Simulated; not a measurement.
**CH3BClFO (SMILES OC(F)BCl) at revPBE-D4/Sapporo-DZP**

Aim: the vertical ionisation energy of CH3BClFO at revPBE-D4/Sapporo-DZP, from 2 runs. 

The calculation is run with an electronic-structure code.

3 further runs of the same task are left out: 1 for a known fault of the program, 2 set aside as unsound or not needed.

## Step 1: The system as given

The species is CH3BClFO (8 atoms), meant as a singlet with charge 0. SMILES: `OC(F)BCl`. Geometry: relaxed at PBE0-D4/def2-TZVP. This is one conformer, not always the lowest.

Bond lengths: O1–C2 1.377 Å, C2–F3 1.399 Å, C2–B4 1.589 Å, B4–Cl5 1.732 Å, O1–H6 0.962 Å, C2–H7 1.097 Å, B4–H8 1.189 Å. Angles: O1–C2–F3 110.4°, O1–C2–B4 107.3°, F3–C2–B4 107.0°, C2–B4–Cl5 119.9°, O1–C2–H7 112.0°, F3–C2–H7 105.2°, B4–C2–H7 114.8°, C2–O1–H6 109.9°, C2–B4–H8 120.8°, Cl5–B4–H8 119.3°.

## Step 2: The energy at revPBE-D4/Sapporo-DZP

job.yaml

```yaml
crystal:
  periodic: [false, false, false]
  atoms:
    - symbol: O
      position_ang: [-0.045500, 0.346900, 1.395700]
    - symbol: C
      position_ang: [0.458900, 0.058800, 0.147300]
    - symbol: F
      position_ang: [1.315100, -1.045400, 0.209200]
    - symbol: B
      position_ang: [-0.767200, -0.356700, -0.774700]
    - symbol: Cl
      position_ang: [-1.105700, 0.541100, -2.217200]
    - symbol: H
      position_ang: [0.620500, 0.802400, 1.920200]
    - symbol: H
      position_ang: [1.073200, 0.877500, -0.246600]
    - symbol: H
      position_ang: [-1.457200, -1.281600, -0.489900]
basis:
  gaussian:
    orbitals: Sapporo-DZP.json
hamiltonian:
  xc: {name: revPBE}
  dispersion: d4
  pseudopotentials: {relativity: none}
accuracy: high
```

The basis set Sapporo-DZP is read from a file made from the Basis Set Exchange's data (not shown).

On the command line:

```console
dft run job.yaml --threads 1 --pin off --max-ram 2610MiB --events-out events.jsonl --progress --plain --runs-dir runs
```

The log of the run:

```text
Warning: RAYON_NUM_THREADS=1 ignored (pool sized by the plan → 1); use --threads N
Functional definition: revPBE
  name "revPBE"
  parameter kappa = 1.245
  parameter beta = 0.06672455060314922
  exchange = pbe_x(kappa = kappa, mu = beta*pi^2/3)
  correlation = pbe_c(beta = beta)
2164 factors; integrals over basis functions are off by at most 3.8e-9 eV
mean field evaluation 1: about -19039.4306 eV, gradient 4.6e1 eV
mean field evaluation 2: about -19029.2611 eV, gradient 8.4e1 eV
mean field evaluation 4: about -19043.8699 eV, gradient 6.0e0 eV
mean field evaluation 8: about -19043.9267 eV, gradient 3.5e-1 eV
mean field evaluation 16: about -19043.9269 eV, gradient 4.6e-5 eV
mean field -19043.92694400 eV, -699.8514067546 hartree, gradient 4.1e-8 eV, S^2 0.000000; 0 other end points of the search recorded, 0 dependent functions left out
reference -19043.92694776 eV, -699.8514068929 hartree; 24, 24 occupied and 65, 65 virtual orbitals, 2164 factors
Total energy: -19044.39494292 eV, -699.8686053978 hartree
```

It took 14 s on 1 thread of Arm Neoverse N1, shared host; peak memory 0.33 GiB.

## Step 3: The doublet cation, same level

job.yaml, as its differences from that of step 2:

```diff
@@ -22,2 +22,6 @@
     orbitals: Sapporo-DZP.json
+total_charge: 1
+magnetization:
+  spin_polarized: false
+  initial_magnetization: 1
 hamiltonian:
```

The basis set Sapporo-DZP is read from a file made from the Basis Set Exchange's data (not shown).

On the command line:

```console
dft run job.yaml --threads 1 --pin off --max-ram 2610MiB --events-out events.jsonl --progress --plain --runs-dir runs
```

The log of the run:

```text
Warning: RAYON_NUM_THREADS=1 ignored (pool sized by the plan → 1); use --threads N
[... 6 set-up lines as earlier in the session ...]
2167 factors; integrals over basis functions are off by at most 3.7e-9 eV
mean field evaluation 1: about -19018.2668 eV, gradient 8.0e1 eV
mean field evaluation 2: about -19018.2305 eV, gradient 8.0e1 eV
mean field evaluation 4: about -19025.6108 eV, gradient 4.7e1 eV
mean field evaluation 8: about -19033.0350 eV, gradient 1.5e1 eV
mean field evaluation 16: about -19033.7854 eV, gradient 3.8e0 eV
mean field evaluation 32: about -18812.9967 eV, gradient 3.1e2 eV
mean field evaluation 64: about -18980.1100 eV, gradient 7.5e1 eV
mean field evaluation 96: about -19033.4785 eV, gradient 7.4e0 eV
mean field -19033.83451140 eV, -699.4805166975 hartree, gradient 5.3e-8 eV, S^2 0.750000; 8 other end points of the search recorded, 0 dependent functions left out
reference -19033.83451506 eV, -699.4805168321 hartree; 24, 23 occupied and 65, 66 virtual orbitals, 2167 factors
Total energy: -19034.23881249 eV, -699.4953744886 hartree
```

Wall time 42 s (1 thread of Arm Neoverse N1, shared host); peak memory 0.33 GiB.

## Step 4: Results

At revPBE-D4/Sapporo-DZP:

```
                                          quantity          value
                    singlet CH3BClFO: total energy  -699.86861 Eh
               singlet CH3BClFO: dispersion energy  -45.15 kJ/mol
                      doublet cation: total energy  -699.49537 Eh
                 doublet cation: dispersion energy  -39.01 kJ/mol
                              doublet cation: ⟨S²⟩          0.750
vertical ionisation energy (to the doublet cation)      10.156 eV
```

**Reading.** Removing an electron at fixed nuclei costs 10.16 eV (980 kJ/mol).
